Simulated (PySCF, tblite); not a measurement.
# C5H7Cl2Ga: geometry, infrared bands and NMR shifts

Wanted: the infrared bands and NMR shifts of C5H7Cl2Ga (`C=C[C]1([Ga]([Cl])[Cl])CC1`), by calculation.

Programs: tblite 0.8.0 and PySCF 2.14.0, with density-fitted response routines of our own. Each step states its level of theory. These are calculated values for one molecule in the gas phase, unless marked as measured. Atoms are numbered from 0 throughout.

## Step 1: The molecule as given

15 atoms, charge 0, multiplicity 1; geometry from: force field or distance geometry start.

Bonds of the start (Å): C0–C1 1.33, C1–C2 1.47, C2–Ga3 2.04, Ga3–Cl4 2.17, Ga3–Cl5 2.44, C2–C6 1.48, C6–C7 1.51, C7–C2 1.51, C0–H8 1.09, C0–H9 1.07, C1–H10 1.10, C6–H11 1.12, C6–H12 1.12, C7–H13 1.12, C7–H14 1.10.

## Step 2: Geometry optimisation with GFN2-xTB

The job: settings as JSON, then the geometry in Å.

```
{"job": {"kind": "relax", "xc": "GFN2-xTB", "basis": "xTB"}, "charge": 0, "multiplicity": 1}
C     -0.190700    -2.017000     0.675400
C      0.232700    -1.252900    -0.333100
C     -0.019900     0.191400    -0.420900
Ga     1.722300     1.137800    -0.885500
Cl     2.235600     2.937800     0.206000
Cl     3.590100    -0.277900    -0.209600
C     -0.746300     0.971500     0.605700
C     -1.420100     0.683500    -0.714500
H     -0.775300    -1.512700     1.445400
H      0.032600    -3.062500     0.681300
H      0.823500    -1.775500    -1.101700
H     -1.301400     0.467400     1.442100
H     -0.450900     2.034100     0.774200
H     -1.521500     1.561200    -1.396700
H     -2.215200    -0.078200    -0.790100
```

On the command line:

```sh
$ OMP_NUM_THREADS=1 python probes_run.py task.json out
```

The driver reads the jobs from task.json and runs them one after another.

Output:

```text
step      E/eV     max force
  0    -669.39318    2.404
  1    -669.64533    2.100
  2    -669.92519    1.467
  3    -670.03589    1.226
  4    -670.09855    0.792
  5    -670.15071    0.648
  6    -670.17574    0.578
  7    -670.21300    0.504
  8    -670.24487    0.455
  9    -670.26737    0.315
 10    -670.27880    0.260
 11    -670.28839    0.281
 12    -670.30177    0.329
 13    -670.31600    0.343
 14    -670.32818    0.306
 15    -670.34086    0.308
 16    -670.35737    0.470
 17    -670.37688    0.495
 18    -670.39670    0.340
 19    -670.41380    0.285
 20    -670.42911    0.296
 21    -670.44603    0.306
 22    -670.46319    0.325
 23    -670.47684    0.372
 24    -670.48683    0.298
 25    -670.49252    0.169
 26    -670.49581    0.182
 27    -670.49826    0.129
 28    -670.50025    0.121
 29    -670.50195    0.087
 30    -670.50403    0.130
 31    -670.50663    0.136
 32    -670.50956    0.106
 33    -670.51194    0.112
 34    -670.51401    0.114
 35    -670.51609    0.120
 36    -670.51847    0.119
 37    -670.52091    0.132
 38    -670.52297    0.111
 39    -670.52450    0.078
 40    -670.52555    0.059
 41    -670.52640    0.080
 42    -670.52710    0.069
 43    -670.52756    0.050
 44    -670.52786    0.043
 45    -670.52813    0.043
 46    -670.52842    0.046
 47    -670.52867    0.039
 48    -670.52883    0.026
 49    -670.52894    0.027
 50    -670.52904    0.035
 51    -670.52916    0.032
 52    -670.52929    0.032
 53    -670.52943    0.032
 54    -670.52957    0.032
 55    -670.52974    0.035
 56    -670.52995    0.039
 57    -670.53018    0.042
 58    -670.53039    0.039
 59    -670.53059    0.035
 60    -670.53085    0.052
 61    -670.53124    0.063
 62    -670.53170    0.052
 63    -670.53207    0.046
 64    -670.53229    0.034
 65    -670.53248    0.032
 66    -670.53268    0.037
 67    -670.53287    0.029
 68    -670.53301    0.026
 69    -670.53311    0.025
 70    -670.53321    0.022
 71    -670.53331    0.024
 72    -670.53339    0.018
 73    -670.53344    0.018
 74    -670.53349    0.017
 75    -670.53355    0.018
 76    -670.53362    0.023
 77    -670.53371    0.021
 78    -670.53380    0.021
 79    -670.53388    0.025
 80    -670.53396    0.023
 81    -670.53407    0.029
 82    -670.53421    0.031
 83    -670.53437    0.038
 84    -670.53455    0.040
 85    -670.53479    0.046
 86    -670.53512    0.043
 87    -670.53551    0.044
 88    -670.53604    0.051
 89    -670.53662    0.058
 90    -670.53717    0.060
 91    -670.53768    0.056
 92    -670.53787    0.080
 93    -670.53822    0.083
 94    -670.53857    0.048
 95    -670.53887    0.043
 96    -670.53976    0.051
 97    -670.54013    0.047
 98    -670.54059    0.047
 99    -670.54071    0.051
100    -670.54091    0.038
101    -670.54104    0.035
102    -670.54128    0.052
103    -670.54147    0.056
104    -670.54168    0.040
105    -670.54192    0.056
106    -670.54221    0.051
107    -670.54246    0.044
108    -670.54254    0.115
109    -670.54281    0.034
110    -670.54299    0.033
111    -670.54380    0.085
112    -670.54442    0.090
113    -670.54572    0.186
114    -670.54508    0.185
115    -670.54733    0.260
116    -670.54727    0.115
117    -670.54870    0.044
118    -670.54908    0.105
119    -670.54936    0.101
120    -670.54997    0.062
121    -670.55035    0.080
122    -670.55145    0.115
123    -670.55281    0.172
124    -670.55241    0.296
125    -670.55543    0.133
126    -670.55710    0.117
127    -670.56032    0.209
128    -670.56203    0.069
129    -670.56353    0.105
130    -670.56414    0.351
131    -670.56720    0.087
132    -670.56853    0.085
133    -670.56701    0.446
134    -670.57115    0.092
135    -670.57229    0.095
136    -670.57106    0.420
137    -670.57499    0.054
138    -670.57599    0.072
139    -670.57552    0.289
140    -670.57771    0.106
141    -670.57830    0.085
142    -670.57842    0.220
143    -670.57998    0.067
144    -670.58062    0.063
145    -670.58207    0.195
146    -670.58327    0.066
147    -670.58386    0.053
148    -670.58444    0.166
149    -670.58542    0.081
150    -670.58608    0.063
151    -670.58765    0.073
152    -670.58807    0.074
153    -670.58880    0.077
154    -670.58956    0.092
155    -670.59030    0.064
156    -670.59078    0.094
157    -670.59101    0.148
158    -670.59178    0.086
159    -670.59228    0.061
160    -670.59297    0.078
161    -670.59362    0.081
162    -670.59419    0.059
163    -670.59415    0.103
164    -670.59465    0.054
165    -670.59484    0.046
166    -670.59569    0.050
167    -670.59600    0.052
168    -670.59633    0.034
169    -670.59659    0.035
170    -670.59679    0.023
171    -670.59690    0.036
172    -670.59695    0.016
173    -670.59698    0.030
174    -670.59702    0.033
175    -670.59709    0.038
176    -670.59720    0.039
177    -670.59739    0.034
178    -670.59768    0.052
179    -670.59816    0.070
180    -670.59893    0.077
181    -670.60000    0.100
182    -670.60130    0.128
183    -670.60351    0.111
184    -670.60491    0.103
185    -670.59620    0.435
186    -670.60624    0.101
187    -670.60612    0.155
188    -670.60771    0.050
189    -670.60841    0.047
190    -670.60955    0.103
191    -670.61023    0.068
192    -670.61134    0.069
193    -670.61194    0.075
194    -670.61271    0.055
195    -670.61311    0.064
196    -670.61374    0.060
197    -670.61454    0.057
198    -670.61545    0.062
199    -670.61602    0.067
200    -670.61647    0.042
201    -670.61678    0.048
202    -670.61706    0.039
203    -670.61732    0.039
204    -670.61760    0.055
205    -670.61795    0.051
206    -670.61824    0.030
207    -670.61848    0.027
208    -670.61860    0.031
209    -670.61870    0.029
210    -670.61878    0.040
211    -670.61888    0.016
212    -670.61895    0.017
213    -670.61901    0.018
214    -670.61904    0.013
215    -670.61906    0.009
```

The steps of the relaxation: (not every step is listed)

```csv
step,energy from step 0 (eV),largest force (eV/Å)
0,0.0000,2.4043
1,-0.2521,2.1005
2,-0.5320,1.4675
3,-0.6427,1.2257
4,-0.7054,0.7925
5,-0.7575,0.6480
6,-0.7826,0.5775
7,-0.8198,0.5044
8,-0.8517,0.4552
28,-1.1071,0.1213
48,-1.1356,0.0264
68,-1.1398,0.0261
88,-1.1429,0.0509
108,-1.1494,0.1149
128,-1.1689,0.0693
148,-1.1913,0.1664
168,-1.2031,0.0344
188,-1.2145,0.0497
208,-1.2254,0.0306
210,-1.2256,0.0401
211,-1.2257,0.0158
212,-1.2258,0.0169
213,-1.2258,0.0181
214,-1.2259,0.0127
215,-1.2259,0.0094
```

Close pairs (by a distance rule), those that changed most:

```csv
bond,before (Å),after (Å),change (Å)
Ga3–Cl5,2.439,2.106,-0.333
Ga3–Cl4,2.167,2.110,-0.057
C6–H11,1.123,1.081,-0.043
C2–C6,1.480,1.513,+0.033
C7–H13,1.116,1.084,-0.032
C6–H12,1.116,1.084,-0.032
C2–Ga3,2.036,2.059,+0.023
C7–H14,1.104,1.081,-0.022
```

The final coordinates are the input of the step that follows.

## Step 3: Vibrational analysis with GFN2-xTB

The job: settings as JSON, then the geometry in Å.

```
{"job": {"kind": "ir", "xc": "GFN2-xTB", "basis": "xTB"}, "charge": 0, "multiplicity": 1}
C      0.486893    -2.105642     0.710994
C     -0.382882    -1.320366     0.098566
C     -0.169440     0.119760    -0.123510
Ga     1.783843     0.771482    -0.087994
Cl     2.188795     2.705274     0.652899
Cl     3.432952    -0.228315    -0.934598
C     -1.195361     1.087930     0.422558
C     -1.102590     0.872827    -1.046713
H      1.437158    -1.712912     1.066016
H      0.302520    -3.150842     0.887029
H     -1.328850    -1.716339    -0.254411
H     -2.038178     0.670798     0.954921
H     -0.840237     2.030322     0.823707
H     -0.693405     1.672753    -1.653773
H     -1.885632     0.311258    -1.537602
```

Output:

```text
mode    cm-1     km/mol
  1      14.8      0.03
  2      67.6      1.46
  3      74.9      1.23
  4     100.6      3.98
  5     114.2      4.34
  6     154.5      8.46
  7     211.2      2.31
  8     222.5      7.57
  9     305.9      8.63
 10     329.7     28.02
 11     373.3     66.99
 12     412.4     26.08
 13     476.9      1.38
 14     658.7      0.54
 15     795.6      0.87
 16     836.5      0.48
 17     871.5     12.29
 18     903.4      0.41
 19     931.3      3.33
 20     977.0     18.11
 21     995.5     11.75
 22    1016.7     11.16
 23    1055.4      3.31
 24    1060.7      1.12
 25    1138.1      0.07
 26    1189.3     24.30
 27    1253.1      1.95
 28    1323.4      5.32
 29    1391.7      2.35
 30    1420.8      4.40
 31    1465.4      3.36
 32    1685.2     27.17
 33    2971.2     52.77
 34    3023.2     41.66
 35    3024.7     11.74
 36    3032.0     13.07
 37    3068.8     19.63
 38    3082.6     38.19
 39    3128.8     26.09
```

Which atoms move in the most intense modes:

```csv
cm⁻¹,km/mol,atoms
330,28.0,"Cl4 35 %, Cl5 29 %, Ga3 12 %"
373,67.0,"Ga3 43 %, Cl5 29 %, Cl4 28 %"
412,26.1,"Ga3 22 %, C2 22 %, C1 22 %"
1685,27.2,"C1 51 %, C0 42 %"
2971,52.8,H8 92 %
3023,41.7,H10 85 %
3083,38.2,"H11 77 %, H14 11 %"
3129,26.1,H9 91 %
```

## Step 4: Shielding tensors: PBE0/pcSseg-1

The job, as its differences from that of step 3:

```diff
@@ -1,2 +1,2 @@
-{"job": {"kind": "ir", "xc": "GFN2-xTB", "basis": "xTB"}, "charge": 0, "multiplicity": 1}
+{"job": {"kind": "nmr", "xc": "PBE0", "basis": "pcSseg-1"}, "charge": 0, "multiplicity": 1}
 C      0.486893    -2.105642     0.710994
```

Method: GIAO PBE0/pcSseg-1 NMR shielding, non-relativistic, gas phase.

Output:

```text
coarse grid: 63256 points
cycle   1  E = -3038.8650586433  dE =  4.834e-01  |g| = 1.101e+00  |ddm| = 3.834e+00
cycle   2  E = -3038.7542556429  dE =  1.108e-01  |g| = 1.398e+00  |ddm| = 1.688e+00
cycle   3  E = -3039.0030514396  dE = -2.488e-01  |g| = 9.642e-02  |ddm| = 1.110e+00
cycle   4  E = -3039.0045195202  dE = -1.468e-03  |g| = 4.321e-02  |ddm| = 1.469e-01
cycle   5  E = -3039.0049895013  dE = -4.700e-04  |g| = 1.263e-02  |ddm| = 4.928e-02
cycle   6  E = -3039.0050280746  dE = -3.857e-05  |g| = 3.535e-03  |ddm| = 1.281e-02
cycle   7  E = -3039.0050310086  dE = -2.934e-06  |g| = 1.329e-03  |ddm| = 4.751e-03
final grid: 130432 points
cycle   8  E = -3039.0051020652  dE =  6.121e-07  |g| = 2.089e-03  |ddm| = 4.109e-03
cycle   9  E = -3039.0050999022  dE =  2.163e-06  |g| = 3.556e-03  |ddm| = 5.871e-03
cycle  10  E = -3039.0051031775  dE = -3.275e-06  |g| = 3.059e-04  |ddm| = 3.667e-03
cycle  11  E = -3039.0051032013  dE = -2.374e-08  |g| = 3.777e-05  |ddm| = 2.781e-04
cycle  12  E = -3039.0051032016  dE = -3.402e-10  |g| = 3.897e-06  |ddm| = 4.346e-05
converged SCF energy = -3039.0051032016

GIAO shielding tensors (ppm)
atom      isotropic    diamagn.    paramagn.     s11        s22        s33       span
  0 C       62.781     257.067    -194.286    -47.763     88.283    147.822    195.586
  1 C       34.662     252.736    -218.074    -81.669     50.287    135.369    217.037
  2 C      147.208     257.801    -110.593    104.409    120.959    216.256    111.847
  3 Ga    1323.802    2639.387   -1315.585   1168.238   1323.384   1479.786    311.547
  4 Cl     879.006    1148.922    -269.916    660.072    980.806    996.139    336.067
  5 Cl     860.855    1148.494    -287.639    655.584    929.243    997.739    342.156
  6 C      173.694     252.198     -78.504    138.544    177.129    205.410     66.865
  7 C      173.771     251.964     -78.193    138.735    176.839    205.739     67.004
  8 H       26.115      32.675      -6.561     21.686     25.709     30.949      9.264
  9 H       26.337      29.332      -2.995     23.574     24.822     30.616      7.042
 10 H       26.140      32.058      -5.918     23.737     24.400     30.283      6.546
 11 H       31.047      31.661      -0.614     25.193     27.449     40.500     15.307
 12 H       30.308      31.527      -1.220     22.711     29.933     38.279     15.568
 13 H       30.641      31.010      -0.369     23.715     29.755     38.453     14.738
 14 H       30.893      31.735      -0.842     25.150     26.961     40.567     15.418
```

It took 94 s on 1 thread of Arm Neoverse N1, shared host; peak memory 1.1 GiB.

The references, computed at this level on geometries of the same kind, shield at (ppm): 1H TMS 31.72, 13C TMS 186.9, 35Cl HCl 950. Their shielding less the atom's gives the shift. The references are single molecules in the gas phase. Atoms listed in one row are averaged.

```csv
atoms,environment,σ (ppm),δ (ppm)
C1,alkene CH,34.7,152.3
C0,terminal =CH2 carbon,62.8,124.1
C2,three-membered-ring carbon,147.2,39.7
"C6, C7",three-membered-ring carbon,173.7,13.2
H8,hydrogen on a terminal =CH2 carbon,26.11,5.60
H10,hydrogen on an alkene CH,26.14,5.58
H9,hydrogen on a terminal =CH2 carbon,26.34,5.38
"H12, H13",hydrogen on a three-membered-ring carbon,30.47,1.24
"H11, H14",hydrogen on a three-membered-ring carbon,30.97,0.75
Ga3,"Ga bonded to C, 2 Cl",1324,–
"Cl4, Cl5",chlorine bonded to Ga,870,80
```

Charges from the same density, by scheme (e):

```csv
atoms,Mulliken,IAO,Hirshfeld,ESP fit
C0,-0.17,-0.32,-0.11,-0.53
C1,-0.06,-0.12,-0.04,-0.21
C2,-0.75,-0.23,-0.09,0.07
Ga3,1.10,0.75,0.47,0.56
"Cl4, Cl5",-0.36,-0.29,-0.19,-0.25
"C6, C7",-0.14,-0.27,-0.09,-0.30
```

Mayer bond orders: C0–C1 1.98, C1–C2 1.02, C2–Ga3 0.71, Ga3–Cl4 0.95, Ga3–Cl5 0.98, C2–C6 0.90, C6–C7 0.97, C7–C2 0.93.

Ring of atoms C2, C6, C7: NICS(0) -41.7, NICS(1) -8.5, NICS(1)zz -23.6 ppm (means of both faces).

In rings of three or four atoms NICS is ruled by the nearby σ bonds, so it says little on aromaticity.

Orbitals, density, ELF and potential are computed afterwards from the orbital file.

Frontier orbitals at PBE0/pcSseg-1, with the share of their density that lies nearest to each atom:

```csv
orbital,energy (eV),lies on
HOMO,-7.40,"C0 32 %; C1 21 %; C2, C6 about 11 % each"
LUMO,-1.39,"Ga3 51 %; H8 13 %; Cl4, Cl5 about 10 % each"
```

ELF in a plane through or near 3 of the atoms.

Ten even steps from ' ' (0.00) to '@' (0.99):
```
                                                        
                                                        
                ..::::..      ..--==--..                
              ::==++**==..    --**##**==::              
            ..==**####++::..::==##%%%%**==..            
            ..--**##**++........**####**--..            
                ::----..==--##::::--==--..              
                    ....::****..::                      
            ::**##--  ..====****--                      
            ::##%%**..  ++##++**::                      
        --**##**::**%%==@@++::==**####==..              
      ::@@@@@@@@**##==@@==##==--++%%%%**::              
      ..@@@@@@%%::::**%%%%--    ..----::..              
        ::++**::  ..@@@@@@**..                          
                  ..##@@@@==                            
                      ::::                              
                                                        
                                                        
                                                        
                                                        
```
The map spans 11.4 Å across and 11.5 Å up, centred on the molecule. Atoms in the plane (x, y in Å): C1 (-1.0, -0.9), C2 (0.2, -0.1), Ga3 (0.0, 1.9).

log10 of the density (e/Å³) in the same plane.

Ten even steps from '0' (-4.0) to '9' (2.0):
```
0000000000000000000000000000
0000000012221112222110000000
0000001233333333443321000000
0000012344444444554432100000
0000113445555555665543100000
0000113445556666655433100000
0000012344557997554432100000
0000123344457886543321000000
0001224455455666543322100000
0001234566556676555433110000
0012445677666787666543210000
0013456666797666666543210000
0012445555676554555432100000
0001233434566543444322000000
0000112223444432222210000000
0000000012232221111000000000
0000000000000000000000000000
0000000000000000000000000000
0000000000000000000000000000
0000000000000000000000000000
```
The map spans 11.4 Å across and 11.5 Å up, centred on the molecule. Atoms in the plane (x, y in Å): C1 (-1.0, -0.9), C2 (0.2, -0.1), Ga3 (0.0, 1.9).

On the surface of density 0.002 e/bohr³ the electrostatic potential runs from -0.63 V near Cl5 to 2.41 V near Ga3.

## Step 5: What came out

| quantity | value |
| --- | --- |
| strongest single infrared mode (GFN2-xTB) | 373 cm⁻¹, 67 km/mol |
| zero-point energy (GFN2-xTB) | 64.6 kcal/mol |
| 13C shifts against TMS (PBE0/pcSseg-1, means over atoms taken as alike) | 152.3, 124.1, 39.7, 13.2 ppm |
| 1H shifts against TMS (PBE0/pcSseg-1, means over atoms taken as alike) | 5.60, 5.58, 5.38, 1.24, 0.75 ppm |
| 35Cl shifts against HCl (PBE0/pcSseg-1, means over atoms taken as alike) | 80 ppm |
| shieldings of Ga (PBE0/pcSseg-1) | Ga3 1323.8 ppm |
| surface potential, least and greatest | -0.63 V and 2.41 V |

**Reading.** The optimisation took 215 steps and gained 1.226 eV; among the close pairs (by a distance rule), Ga3–Cl5 changed most, from 2.439 to 2.106 Å. No mode is imaginary among the 39: a minimum at this level. The strongest single mode, at 373 cm⁻¹, has its largest shares on Ga3, Cl5 and Cl4 (the list is cut at 3 atoms). GFN2-xTB is a fitted tight-binding method: band positions and strengths are rough. Its intensities can rank the bands wrongly. The most deshielded carbon is C1 (alkene CH), at 152.3 ppm: an sp2 carbon of a C=C bond. At PBE0/pcSseg-1: Shielding is most anisotropic at Cl4, Cl5 (span 339 ppm, paramagnetic term -279 ppm). At PBE0/pcSseg-1, counted by nearest atom on the grid, the HOMO lies on C0 32 %; C1 21 %, the LUMO on Ga3 51 %; H8 13 %. Spin-orbit coupling is left out, which matters for shieldings and couplings at and beside the heavy atoms.
